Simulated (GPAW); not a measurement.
WS:

```
W S
1.0
     3.00789    0.00000    0.00000
     0.00000    3.00789    0.00000
     0.00000    0.00000    3.00789
W S
1 1
Cartesian
  1.5039 1.5039 1.5039
  0.0000 0.0000 0.0000
```

The cell was built by a generator and needn't be a form met in nature.

| Item | Value |
| --- | --- |
| Program | GPAW 26.7.0 |
| Task | relaxation of cell and atoms |
| Functional | PBEsol |
| Dispersion | D3(BJ)+ATM |
| Potentials or basis | PAW data sets generated in the run's folder for this functional |
| Cutoff | 600 eV |
| Basis | pw |
| k mesh | 9 × 9 × 9 |
| Occupations | fermi-dirac, width 0.05 eV |
| Spin | no spin polarisation |

At the start: pressure -13.6 GPa; volume 13.61 Å³/atom.

Problem. Where does the relaxation end?

Solution. Over 4 steps the energy falls by 30.9 meV/atom and the volume is 12.90 Å³/atom (-5.2 %); space group Pm-3m (No. 221, to 0.05 Å).

Step by step:
| step | energy change (eV) | largest force (eV/Å) | pressure (GPa) | volume (Å³) |
| --- | --- | --- | --- | --- |
| 1 | 0.0000 | 0.0000 | -13.58 | 27.21 |
| 2 | -0.0439 | 0.0000 | -7.73 | 26.55 |
| 3 | -0.0617 | 0.0000 | 0.62 | 25.74 |
| 4 | -0.0619 | 0.0000 | -0.02 | 25.80 |

Final structure:
```
CELL_PARAMETERS angstrom
2.95483 0.00000 0.00000
0.00000 2.95483 0.00000
0.00000 0.00000 2.95483
ATOMIC_POSITIONS crystal
W 0.50000 0.50000 0.50000
S 0.00000 0.00000 0.00000
```

Caveat: the real-space grid changes only in steps as the cell moves; pairwise dispersion overbinds metals, which lowers pressure and volume.

Cost: the GPAW run behind this (2 atoms in its input) took 58 s (wall time) on one thread of Arm Neoverse V1. The host was shared, so the time is rough.
